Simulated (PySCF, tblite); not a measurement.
**C2H9FGeSi: geometry, infrared bands and NMR shifts**

Aim: predict the infrared bands and NMR shifts of C2H9FGeSi (`[CH3][GeH2][Si@H](C)F`).

Programs: tblite 0.8.0 and PySCF 2.14.0, with density-fitted response routines of our own. Each step states its level of theory. These are calculated values for one molecule in the gas phase, unless marked as measured. Atoms count from 0, in the outputs and in this text.

**1. The starting structure**

14 atoms, charge 0, multiplicity 1; geometry from: force field or distance geometry start.

Bonds of the start (Å): C0–Ge1 1.94, Ge1–Si2 2.31, Si2–C3 1.84, Si2–F4 1.68, C0–H5 1.12, C0–H6 1.11, C0–H7 1.10, Ge1–H8 1.53, Ge1–H9 1.55, Si2–H10 1.46, C3–H11 1.12, C3–H12 1.10, C3–H13 1.13.

**2. Geometry optimisation with GFN2-xTB**

Job settings and geometry (Å):

```
{"job": {"kind": "relax", "xc": "GFN2-xTB", "basis": "xTB"}, "charge": 0, "multiplicity": 1}
C     -1.903400    -0.695400     0.673500
Ge    -1.125900     0.808100    -0.265900
Si     0.951500     0.153600    -1.027600
C      2.063300    -0.115500     0.411100
F      1.538600     1.336600    -2.070800
H     -2.988800    -0.823800     0.416300
H     -1.829300    -0.601800     1.775200
H     -1.394800    -1.614500     0.361900
H     -2.044700     1.171300    -1.427700
H     -0.999100     2.029900     0.681700
H      0.805500    -1.104300    -1.756500
H      1.670700     0.379100     1.338800
H      3.068100     0.280700     0.195600
H      2.187600    -1.204400     0.672200
```

Command:

```console
OMP_NUM_THREADS=1 python probes_run.py task.json out
```

One launch serves the whole session: the jobs run in the order shown.

The program printed:

```text
step      E/eV     max force
  0    -470.74717    2.175
  1    -470.90860    0.783
  2    -470.93570    0.355
  3    -470.95263    0.501
  4    -470.97931    0.422
  5    -470.99405    0.339
  6    -471.00683    0.329
  7    -471.01813    0.372
  8    -471.02748    0.307
  9    -471.03233    0.166
 10    -471.03480    0.142
 11    -471.03682    0.127
 12    -471.03916    0.152
 13    -471.04141    0.165
 14    -471.04298    0.116
 15    -471.04389    0.070
 16    -471.04461    0.076
 17    -471.04554    0.077
 18    -471.04691    0.106
 19    -471.04873    0.115
 20    -471.05061    0.111
 21    -471.05222    0.108
 22    -471.05374    0.108
 23    -471.05540    0.110
 24    -471.05723    0.100
 25    -471.05908    0.111
 26    -471.06070    0.109
 27    -471.06212    0.093
 28    -471.06375    0.112
 29    -471.06614    0.162
 30    -471.06962    0.231
 31    -471.07366    0.214
 32    -471.07699    0.131
 33    -471.07910    0.127
 34    -471.08081    0.153
 35    -471.08285    0.207
 36    -471.08493    0.190
 37    -471.08617    0.108
 38    -471.08715    0.063
 39    -471.08771    0.073
 40    -471.08903    0.104
 41    -471.09023    0.115
 42    -471.09114    0.072
 43    -471.09152    0.039
 44    -471.09178    0.055
 45    -471.09215    0.070
 46    -471.09278    0.094
 47    -471.09354    0.095
 48    -471.09428    0.072
 49    -471.09493    0.060
 50    -471.09569    0.098
 51    -471.09681    0.129
 52    -471.09808    0.141
 53    -471.09898    0.101
 54    -471.09978    0.084
 55    -471.10042    0.053
 56    -471.10126    0.060
 57    -471.10199    0.066
 58    -471.10282    0.057
 59    -471.10337    0.061
 60    -471.10398    0.075
 61    -471.10479    0.090
 62    -471.10569    0.080
 63    -471.10634    0.052
 64    -471.10660    0.041
 65    -471.10677    0.032
 66    -471.10693    0.034
 67    -471.10745    0.041
 68    -471.10774    0.047
 69    -471.10813    0.048
 70    -471.10849    0.046
 71    -471.10900    0.067
 72    -471.10953    0.072
 73    -471.10994    0.044
 74    -471.11016    0.037
 75    -471.11033    0.032
 76    -471.11056    0.060
 77    -471.11096    0.085
 78    -471.11150    0.086
 79    -471.11194    0.056
 80    -471.11221    0.053
 81    -471.11245    0.060
 82    -471.11282    0.062
 83    -471.11355    0.074
 84    -471.11435    0.068
 85    -471.11493    0.044
 86    -471.11512    0.018
 87    -471.11517    0.012
 88    -471.11518    0.011
 89    -471.11520    0.010
 90    -471.11525    0.011
 91    -471.11530    0.018
 92    -471.11537    0.020
 93    -471.11543    0.019
 94    -471.11546    0.014
 95    -471.11548    0.012
 96    -471.11549    0.008
```

Step by step: (not every step is listed)

```csv
step,energy from step 0 (eV),largest force (eV/Å)
0,0.0000,2.1751
1,-0.1614,0.7829
2,-0.1885,0.3550
3,-0.2055,0.5014
4,-0.2321,0.4215
5,-0.2469,0.3388
6,-0.2597,0.3289
7,-0.2710,0.3721
8,-0.2803,0.3070
16,-0.2974,0.0756
24,-0.3101,0.1004
32,-0.3298,0.1312
40,-0.3419,0.1041
48,-0.3471,0.0724
56,-0.3541,0.0600
64,-0.3594,0.0409
72,-0.3624,0.0718
80,-0.3650,0.0526
88,-0.3680,0.0110
91,-0.3681,0.0180
92,-0.3682,0.0203
93,-0.3683,0.0187
94,-0.3683,0.0138
95,-0.3683,0.0117
96,-0.3683,0.0083
```

Distances of close pairs at the start and the end, largest changes first:

```csv
bond,before (Å),after (Å),change (Å)
Si2–F4,1.683,1.617,-0.066
Si2–C3,1.838,1.895,+0.057
Ge1–H9,1.551,1.511,-0.041
C3–H13,1.127,1.086,-0.041
C0–H5,1.123,1.086,-0.036
C0–Ge1,1.936,1.972,+0.036
C3–H11,1.122,1.088,-0.035
Ge1–Si2,2.307,2.339,+0.031
```

The end geometry stands in the next job.

**3. Infrared spectrum with GFN2-xTB**

Job settings and geometry (Å):

```
{"job": {"kind": "ir", "xc": "GFN2-xTB", "basis": "xTB"}, "charge": 0, "multiplicity": 1}
C     -2.015875    -0.743138     0.707943
Ge    -1.175787     0.687472    -0.357738
Si     1.010275     0.178926    -1.014619
C      2.165160    -0.092552     0.462769
F      1.587381     1.457557    -1.819322
H     -3.020092    -0.466184     1.016632
H     -1.436101    -0.951304     1.604372
H     -2.083374    -1.664068     0.133486
H     -2.095736     0.971136    -1.519857
H     -1.278411     1.956852     0.454759
H      1.128386    -0.894222    -1.998611
H      2.056267     0.702979     1.196532
H      3.204882    -0.110697     0.149549
H      1.952347    -1.033229     0.961937
```

The program printed:

```text
mode    cm-1     km/mol
  1      -3.4      0.02
  2      86.3      1.44
  3     101.1      0.17
  4     125.8      3.64
  5     146.8      0.81
  6     161.1      8.13
  7     206.8     17.54
  8     330.4     18.92
  9     367.5      6.16
 10     565.5     79.97
 11     585.3    118.07
 12     604.6    220.36
 13     621.6    120.26
 14     663.1     34.12
 15     733.2     66.40
 16     788.4     56.46
 17     801.1    384.68
 18     825.1    116.88
 19     827.7    100.91
 20     834.3     43.87
 21     877.8    213.80
 22    1334.1      2.32
 23    1369.1     15.69
 24    1468.3      0.08
 25    1469.2      0.64
 26    1476.0      0.94
 27    1478.2      1.53
 28    1904.4    375.73
 29    1965.9    573.26
 30    2259.0    325.34
 31    3005.8     35.44
 32    3009.5     24.26
 33    3020.6     31.81
 34    3021.0      6.93
 35    3041.0     27.20
 36    3041.7      9.32
```

Which atoms move in the most intense modes:

```csv
cm⁻¹,km/mol,atoms
585,118.1,"C0 54 %, Ge1 17 %, H8 11 %, H6 10 %"
605,220.4,"H8 37 %, H10 31 %, C0 12 %"
622,120.3,"H10 61 %, H9 17 %"
801,384.7,"H5 27 %, C0 11 %, H6 11 %"
878,213.8,"H9 44 %, H8 44 %"
1904,375.7,"H9 59 %, H8 40 %"
1966,573.3,"H8 59 %, H9 40 %"
2259,325.3,H10 97 %
```

**4. Shielding tensors: PBE0/pcSseg-1**

Settings changed since step 3:

```diff
@@ -1,2 +1,2 @@
-{"job": {"kind": "ir", "xc": "GFN2-xTB", "basis": "xTB"}, "charge": 0, "multiplicity": 1}
+{"job": {"kind": "nmr", "xc": "PBE0", "basis": "pcSseg-1"}, "charge": 0, "multiplicity": 1}
 C     -2.015875    -0.743138     0.707943
```

With the program's defaults for keys left out, this is: GIAO PBE0/pcSseg-1 NMR shielding, non-relativistic, gas phase.

The program printed:

```text
coarse grid: 51736 points
cycle   1  E = -2547.0944920734  dE = -5.398e-01  |g| = 1.040e+00  |ddm| = 3.322e+00
cycle   2  E = -2547.0041228221  dE =  9.037e-02  |g| = 1.240e+00  |ddm| = 1.442e+00
cycle   3  E = -2547.2053258109  dE = -2.012e-01  |g| = 1.564e-01  |ddm| = 9.826e-01
cycle   4  E = -2547.2085044151  dE = -3.179e-03  |g| = 5.614e-02  |ddm| = 1.413e-01
cycle   5  E = -2547.2089328664  dE = -4.285e-04  |g| = 7.297e-03  |ddm| = 4.415e-02
cycle   6  E = -2547.2089474562  dE = -1.459e-05  |g| = 1.659e-03  |ddm| = 9.682e-03
cycle   7  E = -2547.2089480836  dE = -6.274e-07  |g| = 5.849e-04  |ddm| = 1.729e-03
final grid: 107336 points
cycle   8  E = -2547.2088693003  dE = -9.737e-09  |g| = 7.242e-04  |ddm| = 1.455e-03
cycle   9  E = -2547.2088692367  dE =  6.363e-08  |g| = 9.165e-04  |ddm| = 1.316e-03
cycle  10  E = -2547.2088694178  dE = -1.811e-07  |g| = 2.436e-05  |ddm| = 6.862e-04
cycle  11  E = -2547.2088694180  dE = -1.774e-10  |g| = 1.107e-05  |ddm| = 4.261e-05
converged SCF energy = -2547.2088694180

GIAO shielding tensors (ppm)
atom      isotropic    diamagn.    paramagn.     s11        s22        s33       span
  0 C      197.523     252.054     -54.531    194.660    197.598    200.311      5.651
  1 Ge    1602.977    2759.810   -1156.833   1549.414   1565.253   1694.264    144.850
  2 Si     316.682     876.955    -560.273    243.179    311.637    395.230    152.051
  3 C      185.045     255.038     -69.993    170.792    191.291    193.051     22.259
  4 F      396.102     465.912     -69.810    359.122    392.965    436.219     77.097
  5 H       31.332      29.123       2.209     25.687     27.899     40.411     14.724
  6 H       31.711      32.169      -0.458     25.918     29.593     39.624     13.706
  7 H       31.659      30.983       0.676     26.291     28.663     40.024     13.733
  8 H       28.052      30.405      -2.353     21.481     22.732     39.943     18.461
  9 H       28.066      31.072      -3.005     21.950     22.800     39.449     17.499
 10 H       25.897      28.726      -2.829     22.969     24.450     30.272      7.303
 11 H       30.939      31.626      -0.687     26.647     29.756     36.414      9.767
 12 H       30.790      28.117       2.673     26.321     27.500     38.547     12.226
 13 H       31.734      31.806      -0.072     27.198     29.768     38.235     11.037
```

Wall time 38 s (1 thread of Arm Neoverse N1, shared host); peak memory 0.82 GiB.

The references, computed at this level on geometries of the same kind, shield at (ppm): 1H TMS 31.72, 13C TMS 186.9, 29Si TMS 349.2, 19F CFCl3 170.9, 73Ge GeMe4 1331. Their shielding less the atom's gives the shift. The references are single molecules in the gas phase, so shifts against H2O, NH3, PH3, H3PO4 or CFCl3 are not on the usual liquid scales and can be off by tens of ppm. Atoms listed in one row are averaged.

```csv
atoms,environment,σ (ppm),δ (ppm)
C3,methyl carbon bonded to Si,185.0,1.9
C0,methyl carbon bonded to Ge,197.5,-10.6
H10,"hydrogen on a silicon bonded to C, F, Ge",25.90,5.82
H8,"hydrogen on a germanium bonded to C, Si",28.05,3.66
H9,"hydrogen on a germanium bonded to C, Si",28.07,3.65
"H11, H12, H13",hydrogen on a methyl carbon bonded to Si,31.15,0.56
"H5, H6, H7",hydrogen on a methyl carbon bonded to Ge,31.57,0.15
Ge1,"germanium bonded to C, Si, 2 H",1603,-272
Si2,"silicon bonded to C, F, Ge, H",316.7,32.5
F4,fluorine bonded to Si,396.1,-225.2
```

The run also stored atomic charges by several schemes (e):

```csv
atoms,Mulliken,IAO,Hirshfeld,ESP fit
C0,-0.55,-0.67,-0.20,-0.38
Ge1,-0.13,0.31,0.24,0.18
Si2,1.00,0.98,0.37,0.64
C3,-0.66,-0.73,-0.21,-0.48
F4,-0.43,-0.54,-0.21,-0.34
```

Mayer bond orders: C0–Ge1 0.98, Ge1–Si2 0.87, Si2–C3 0.94, Si2–F4 0.92.

**5. Outcome**

```
                                                              quantity                             value
                             strongest single infrared mode (GFN2-xTB)             1966 cm⁻¹, 573 km/mol
                                          zero-point energy (GFN2-xTB)                     61.6 kcal/mol
                                13C shifts against TMS (PBE0/pcSseg-1)                    1.9, -10.6 ppm
1H shifts against TMS (PBE0/pcSseg-1, means over atoms taken as alike)  5.82, 3.66, 3.65, 0.56, 0.15 ppm
                             73Ge shifts against GeMe4 (PBE0/pcSseg-1)                          -272 ppm
                               29Si shifts against TMS (PBE0/pcSseg-1)                          32.5 ppm
                              19F shifts against CFCl3 (PBE0/pcSseg-1)                        -225.2 ppm
```

In words: Over 96 steps the energy fell by 0.368 eV; of the close pairs, Si2–F4 changed most, 1.683 to 1.617 Å. The lowest mode is slightly imaginary (3i cm⁻¹), a soft motion within the noise of the Hessian, so the minimum is not strictly shown. The strongest single mode, at 1966 cm⁻¹, moves mainly H8 and H9. GFN2-xTB is a fitted tight-binding method: band positions and strengths are rough. Its intensities can rank the bands wrongly. Spin-orbit coupling is left out, which matters for shieldings and couplings at and beside the heavy atoms.
